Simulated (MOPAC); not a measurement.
**PM6-D3H4 run of C8H10O (SMILES Cc1ccc(C)c(O)c1)**

Aim: the vertical ionisation energy of C8H10O at PM6-D3H4, from 2 runs. 

Program for the calculation: MOPAC 23.2.5.

7 further runs of the same task are left out: 3 that didn't finish, 4 set aside as unsound or not needed.

**1. The molecule**

C8H10O has 19 atoms, charge 0, and is taken as a singlet. As SMILES, `Cc1ccc(C)c(O)c1`. The shape was relaxed beforehand at PM6-D3H4. This is one conformer, not always the lowest.

Some bond lengths: C1–C2 1.496 Å, C2–C3 1.407 Å, C3–C4 1.395 Å, C4–C5 1.402 Å, C5–C6 1.495 Å, C5–C7 1.410 Å, C7–O8 1.377 Å, C2–C9 1.398 Å, C7–C9 1.402 Å, C1–H10 1.116 Å, C1–H11 1.116 Å, C1–H12 1.114 Å, C3–H13 1.087 Å, C4–H14 1.090 Å, C6–H15 1.115 Å, C6–H16 1.116 Å. Some angles: C1–C2–C3 119.9°, C1–C2–C9 120.8°, C3–C2–C9 119.4°, C2–C3–C4 120.6°, C3–C4–C5 121.4°, C4–C5–C6 121.3°, C4–C5–C7 116.9°, C6–C5–C7 121.8°, C5–C7–O8 123.6°, C5–C7–C9 122.7°.

**2. Vibrational wavenumbers at PM6-D3H4**

File calc.mop:

```
PM6-D3H4 CHARGE=0 THERMO FORCE SINGLET AUX(PRECISION=6) THREADS=1
C8H10O frequencies
Cc1ccc(C)c(O)c1
C 2.956656 1 0.001411 1 -0.674092 1
C 1.486642 1 -0.002556 1 -0.394957 1
C 0.571157 1 -0.052598 1 -1.462107 1
C -0.802578 1 -0.055799 1 -1.219330 1
C -1.314767 1 -0.009247 1 0.084948 1
C -2.787686 1 -0.012792 1 0.341868 1
C -0.377183 1 0.040921 1 1.137420 1
O -0.726824 1 0.090443 1 2.468456 1
C 1.007763 1 0.044889 1 0.917903 1
H 3.221426 1 0.908460 1 -1.268219 1
H 3.231041 1 -0.908137 1 -1.259539 1
H 3.551428 1 0.008656 1 0.267815 1
H 0.937038 1 -0.088866 1 -2.485036 1
H -1.491123 1 -0.095394 1 -2.063945 1
H -3.070483 1 -0.907284 1 0.945094 1
H -3.354737 1 -0.055818 1 -0.618247 1
H -3.087401 1 0.920946 1 0.873167 1
H -1.701875 1 0.086421 1 2.606256 1
H 1.675263 1 0.085004 1 1.775121 1
```

Launch:

```sh
$ mopac calc.mop
```

calc.out:

```text
MOPAC v23.2.5
PM6-D3H4 CALCULATION RESULTS
[...]
           Empirical Formula: C8 H10 O  =    19 atoms
      MOLECULAR POINT GROUP   :   Cs
[...]
 DIPOLE           X         Y         Z       TOTAL
 POINT-CHG.     0.297     1.341    -0.004     1.374
 HYBRID         0.538    -0.259    -0.002     0.597
 SUM            0.835     1.082    -0.006     1.367
          GRADIENT NORM =   0.01624
[...]
          ZERO POINT ENERGY      92.463 KCAL/MOL
[...]
 FREQUENCY            78.76         C  6 -- H 16         +14.0% (570.7%)      0.0%
[...]
 FREQUENCY           127.22         C  6 -- H 15         +31.2% (443.6%)      0.9%
[...]
 FREQUENCY          2764.65         C  9 -- H 19         +80.0% ( 90.3%)    100.0%
[...]
 FREQUENCY          2769.18         C  3 -- H 13         +69.2% ( 83.9%)    100.0%
[...]
 FREQUENCY          2838.23         C  1 -- H 12         +37.0% ( 57.2%)     97.9%
[...]
 FREQUENCY          2847.91         C  6 -- H 16         +36.9% ( 57.1%)     98.2%
[...]
   TEMP. (K)   PARTITION FUNCTION   H.O.F.    ENTHALPY  HEAT CAPACITY ENTROPY
                                   KCAL/MOL   CAL/MOLE    CAL/K/MOL  CAL/K/MOL
 298.00  VIB.     0.1144D+03                  3934.2443    28.4316    22.6216
         ROT.     0.4588D+06                   888.2803     2.9808    28.8868
         INT.     0.5251D+08                  4822.5246    31.4124    51.5084
         TRA.     0.1305D+28                  1480.4672     4.9680    40.3126
         TOT.                      -30.892    6302.9918    36.3805    91.8210
 200.00  VIB.     0.1381D+02                  1641.9680    18.4204    13.4263
         ROT.     0.2523D+06                   596.1613     2.9808    27.6981
[...]
           FORCE CONSTANT IN CARTESIAN COORDINATES (Millidynes/A)
    ATOM   CHEMICAL       X               Y               Z
   NUMBER   SYMBOL  FORCE CONSTANT  FORCE CONSTANT  FORCE CONSTANT
      1       C        7.513077        6.417137        5.984629
      2       C       10.823180       10.406314        2.622880
      3       C       10.249823        9.437182        2.137801
      4       C       10.329249        9.524613        2.215044
      5       C       11.015906       10.119349        2.345208
      6       C        7.525573        6.304922        6.024378
      7       C       10.866686       10.407993        2.105878
      8       O        5.320773        5.630116        0.281057
      9       C       10.114626        9.937321        2.051642
     10       H        1.087776        1.365165        2.947285
[...]
 * JOB ENDED NORMALLY *
[...]
```

Wall time 0.77 s (1 thread of Arm Neoverse N1, shared host).

**3. The doublet cation: a single-point energy at PM6-D3H4**

File c8h10o.mop:

```
PM6-D3H4 1SCF CHARGE=1 DISP AUX(PRECISION=9) THREADS=1
C8H10O energy

C      2.956656 1     0.001411 1    -0.674092 1
C      1.486642 1    -0.002556 1    -0.394957 1
C      0.571157 1    -0.052598 1    -1.462107 1
C     -0.802578 1    -0.055799 1    -1.219330 1
C     -1.314767 1    -0.009247 1     0.084948 1
C     -2.787686 1    -0.012792 1     0.341868 1
C     -0.377183 1     0.040921 1     1.137420 1
O     -0.726824 1     0.090443 1     2.468456 1
C      1.007763 1     0.044889 1     0.917903 1
H      3.221426 1     0.908460 1    -1.268219 1
H      3.231041 1    -0.908137 1    -1.259539 1
H      3.551428 1     0.008656 1     0.267815 1
H      0.937038 1    -0.088866 1    -2.485036 1
H     -1.491123 1    -0.095394 1    -2.063945 1
H     -3.070483 1    -0.907284 1     0.945094 1
H     -3.354737 1    -0.055818 1    -0.618247 1
H     -3.087401 1     0.920946 1     0.873167 1
H     -1.701875 1     0.086421 1     2.606256 1
H      1.675263 1     0.085004 1     1.775121 1
```

Launch:

```sh
$ mopac c8h10o.mop
```

c8h10o.out (excerpt; [...] marks lines left out):

```text
MOPAC v23.2.5
PM6-D3H4 CALCULATION RESULTS
[...]
           Empirical Formula: C8 H10 O  =    19 atoms
      MOLECULAR POINT GROUP   :   Cs
[...]
     SCF FIELD WAS ACHIEVED
[...]
                              SUM =        159.18691 KCAL/MOL = FINAL HEAT OF FORMATION
          TOTAL ENERGY            =      -1399.10866 EV
          ELECTRONIC ENERGY       =      -6804.07824 EV
          CORE-CORE REPULSION     =       5404.96958 EV
          COSMO AREA              =        166.41 SQUARE ANGSTROMS
          COSMO VOLUME            =        162.89 CUBIC ANGSTROMS
          IONIZATION POTENTIAL    =         14.756546 EV
          ALPHA SOMO LUMO (EV)    =        -14.757 -5.564
          BETA  SOMO LUMO (EV)    =        -14.809 -7.740
          NO. OF ALPHA ELECTRONS  =         24
          NO. OF BETA  ELECTRONS  =         23
          MOLECULAR WEIGHT        =        122.1664         POINT GROUP:  Cs
[...]
                             CARTESIAN COORDINATES
   1    C        2.956656000     0.001411000    -0.674092000
[...]
              NET ATOMIC CHARGES AND DIPOLE CONTRIBUTIONS
  ATOM NO.   TYPE          CHARGE      No. of ELECS.   s-Pop       p-Pop
    1          C          -0.530126        4.5301     1.09865     3.43147
    2          C           0.277348        3.7227     1.10717     2.61548
    3          C          -0.090940        4.0909     1.13461     2.95633
    4          C          -0.156773        4.1568     1.11478     3.04199
    5          C           0.048040        3.9520     1.11626     2.83570
    6          C          -0.505873        4.5059     1.09437     3.41150
    7          C           0.369633        3.6304     1.11535     2.51502
    8          O          -0.271539        6.2715     1.82142     4.45012
    9          C          -0.362206        4.3622     1.11619     3.24602
   10          H           0.212322        0.7877     0.78768
   11          H           0.211228        0.7888     0.78877
   12          H           0.205784        0.7942     0.79422
[...]
 DIPOLE           X         Y         Z       TOTAL
 POINT-CHG.    -0.902    -0.045    -1.163     1.473
 HYBRID        -0.546     0.012     0.429     0.695
 SUM           -1.448    -0.033    -0.734     1.624
[...]
                    (S**2)  =    0.858919
[...]
 * JOB ENDED NORMALLY *
[...]
```

Wall time 0.08 s (1 thread of Arm Neoverse N1, shared host).

**4. Summary of results**

Level: PM6-D3H4.

```
                                          quantity           value
                run 2, PM6-D3H4: heat of formation  -30.9 kcal/mol
       run 2, PM6-D3H4: lowest harmonic wavenumber         79 cm⁻¹
      run 2, PM6-D3H4: highest harmonic wavenumber       2848 cm⁻¹
                run 2, PM6-D3H4: zero-point energy    386.9 kJ/mol
                      doublet cation: total energy    -51.41629 Eh
        doublet cation: HOMO energy (over α and β)       -14.76 eV
        doublet cation: LUMO energy (over α and β)        -7.74 eV
                 doublet cation: dispersion energy    -9.86 kJ/mol
                 doublet cation: heat of formation  159.2 kcal/mol
                              doublet cation: ⟨S²⟩           0.859
vertical ionisation energy (to the doublet cation)        8.243 eV
```

In words: Removing an electron at fixed nuclei costs 8.24 eV (795 kJ/mol). All 51 modes (run 2, PM6-D3H4) are real, so the shape is a minimum at this level. ⟨S²⟩ (doublet cation) is 0.86 where a pure doublet has 0.75: the reference is spin-contaminated.
